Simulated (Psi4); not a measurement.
# Two attempts at quartet CaF

Wanted: energy and gradient of quartet CaF, UM06-L/def2-TZVPP.

The results are computed with Psi4 1.11.

11 further runs of the same task are left out: 9 that didn't finish, 2 set aside as unsound or not needed.

### 1 The structure to begin with

CaF: 2 atoms, total charge 0, spin state quartet. As SMILES of the parent species, `[F][Ca]`. Geometry: relaxed at PBE0-D4/def2-TZVP. That shape belongs to the parent species and isn't relaxed for this state.

Bond lengths: F1–Ca2 1.950 Å.

### 2 First attempt

File caf.xyz:

```xyz
2
CaF
F      0.000000     0.000000    -0.048360
Ca     0.000000     0.000000     1.901310
```

File run.py:

```python
import psi4

psi4.set_memory(1600000000)
psi4.set_num_threads(1)
psi4.core.set_output_file('psi4.out', False)

with open('caf.xyz') as f:
    atoms = ''.join(f.readlines()[2:])
molecule = psi4.geometry('0 4\n' + atoms + 'symmetry c1')

options = {'reference': 'uks', 'puream': True, 'e_convergence': 1e-09, 'd_convergence': 1e-08, 'scf_type': 'pk', 'dft_radial_points': 99, 'dft_spherical_points': 590, 'maxiter': 100}
psi4.set_options(options)

e, wfn = psi4.gradient("m06-l/def2-TZVPP", molecule=molecule, return_wfn=True)
psi4.oeprop(wfn, "MAYER_INDICES", "LOWDIN_CHARGES", "QUADRUPOLE")
print('gradient / Eh bohr^-1')
print(e.np.round(6))
print(f'energy = {wfn.energy():.10f} Eh')
```

Command:

```bash
$ python run.py
```

psi4.out:

```text
gradient() will perform analytic gradient computation.

   => Loading Basis Set <=

    Name: DEF2-TZVPP
    Role: ORBITAL
    Keyword: BASIS

         ---------------------------------------------------------
                                   SCF
                              UKS Reference
                        1 Threads,   1525 MiB Core
         ---------------------------------------------------------

  ==> Geometry <==

    Molecular point group: c1
    Full point group: C_inf_v

    Geometry (in Angstrom), charge = 0, multiplicity = 4:

[... 131 lines left out ...]
                        Total Energy        Delta E     RMS |[F,P]|
[... 4 lines left out ...]
   @UKS iter   3:  -777.16546126061348   -8.10660e-02   1.40043e-03 DIIS/ADIIS
[... 3 lines left out ...]
   @UKS iter   7:  -777.17262589860036   -3.08631e-05   2.54035e-05 DIIS
[... 4 lines left out ...]
   @UKS iter  92:  -777.17265099813199    2.26241e-07   4.37842e-06 DIIS
[... 3 lines left out ...]
   @UKS iter  96:  -777.17265141447410    2.15673e-08   1.23353e-06 DIIS
[... 3 lines left out ...]
   @UKS iter 100:  -777.17265162257763    2.62503e-08   7.65247e-07 DIIS
[... 1 line left out ...]
PsiException: Could not converge SCF iterations in 100 iterations.

  Failed to converge.
```

Standard output:

```text
psi4.driver.p4util.exceptions.SCFConvergenceError: Could not converge SCF iterations in 100 iterations.
```

It took 74 s on 1 thread of Intel Xeon Platinum 8259CL at 2.50GHz (Skylake/Cascade Lake), shared host; peak memory 0.73 GiB.

### 3 What went wrong

The iterations ended before the threshold was met.

The telling line is `psi4.driver.p4util.exceptions.SCFConvergenceError: Could not converge SCF iterations in 100 iterations.`. Among its listed settings the sound run differs in this, and the input shows the rest: density convergence threshold 1e-06 in place of 1e-08. These settings are changed for another try; the log doesn't prove which change is needed.

### 4 The mended input

caf.xyz is that of step 2.

run.py, as its differences from that of step 2:

```diff
@@ -10,3 +10,3 @@
 
-options = {'reference': 'uks', 'puream': True, 'e_convergence': 1e-09, 'd_convergence': 1e-08, 'scf_type': 'pk', 'dft_radial_points': 99, 'dft_spherical_points': 590, 'maxiter': 100}
+options = {'reference': 'uks', 'puream': True, 'e_convergence': 1e-09, 'd_convergence': 1e-06, 'scf_type': 'pk', 'dft_radial_points': 99, 'dft_spherical_points': 590, 'maxiter': 100, 'mom_start': 5}
 psi4.set_options(options)
```

Command:

```bash
$ python run.py
```

psi4.out:

```text
[...]
  Running in c1 symmetry.
[...]
  Nuclear repulsion =   48.855394974841907
[...]
  Multiplicity = 4
[...]
  Nalpha       = 16
  Nbeta        = 13
[...]
    Number of basis functions: 67
[...]
   @UKS iter   1:  -777.07497286457897   -1.37336e-01   5.80555e-03 DIIS/ADIIS
[...]
   @UKS iter  22:  -777.17265143079703    7.16682e-10   9.90027e-07 DIIS/MOM
[...]
   @S^2 Observed:                3.753815855E+00
[...]
    Orbital Energies [Eh]
    ---------------------
    Alpha Occupied:
       1A   -144.989537     2A    -24.752323     3A    -15.377809
       4A    -12.454902     5A    -12.453938     6A    -12.452842
       7A     -1.801578     8A     -1.385218     9A     -1.075120
      10A     -1.071552    11A     -1.067573    12A     -0.669319
      13A     -0.588710    14A     -0.585635    15A     -0.146621
      16A     -0.076000
    Alpha Virtual:
      17A     -0.063587    18A     -0.062362    19A     -0.052106
      20A     -0.051736    21A     -0.044414    22A     -0.019761
      23A      0.017954    24A      0.070448    25A      0.077185
[...]
  @UKS Final Energy:  -777.17265143079703
   => Energetics <=
    Nuclear Repulsion Energy =             48.8553949748419072
    One-Electron Energy =               -1162.0839353952515012
    Two-Electron Energy =                 382.5158665248960119
    DFT Exchange-Correlation Energy =     -46.4599775352833291
    Empirical Dispersion Energy =           0.0000000000000000
    VV10 Nonlocal Energy =                  0.0000000000000000
    Total Energy =                       -777.1726514307970319
[...]
  -Total Gradient:
     Atom            X                  Y                   Z
    ------   -----------------  -----------------  -----------------
       1        0.000000000000    -0.000000000000     0.099109841852
       2        0.000000000001     0.000000000000    -0.099595479520
[...]
 Multipole Moments:
 ------------------------------------------------------------------------------------
     Multipole            Electronic (a.u.)      Nuclear  (a.u.)        Total (a.u.)
 ------------------------------------------------------------------------------------
 L = 1.  Multiply by 2.5417464519 to convert [e a0] to [Debye]
 Dipole X            :         -0.0000000            0.0000000           -0.0000000
 Dipole Y            :         -0.0000000            0.0000000           -0.0000000
 Dipole Z            :         -2.1833572            1.2687987           -0.9145585
 Magnitude           :                                                    0.9145585
 L = 2.  Multiply by 1.3450342976 to convert [e a0^2] to [Debye ang]
 Quadrupole XX       :        -21.7062987            0.0000000          -21.7062987
 Quadrupole XY       :          2.1540128            0.0000000            2.1540128
[...]
```

The script printed:

```text
gradient / Eh bohr^-1
[[ 0.       -0.        0.09911 ]
 [ 0.        0.       -0.099595]]
energy = -777.1726514308 Eh
```

It took 31 s on 1 thread of Intel Xeon Platinum 8259CL at 2.50GHz (Skylake/Cascade Lake), shared host; peak memory 0.72 GiB.

### 5 Summary of results

At UM06-L/def2-TZVPP:

| quantity | value |
| --- | --- |
| total energy | -777.17265 Eh |
| dipole moment | 2.32 D |
| ⟨S²⟩ | 3.754 |
| largest force on an atom | 5.121 eV/Å |

In words: The run may have ended on a state above the lowest. 
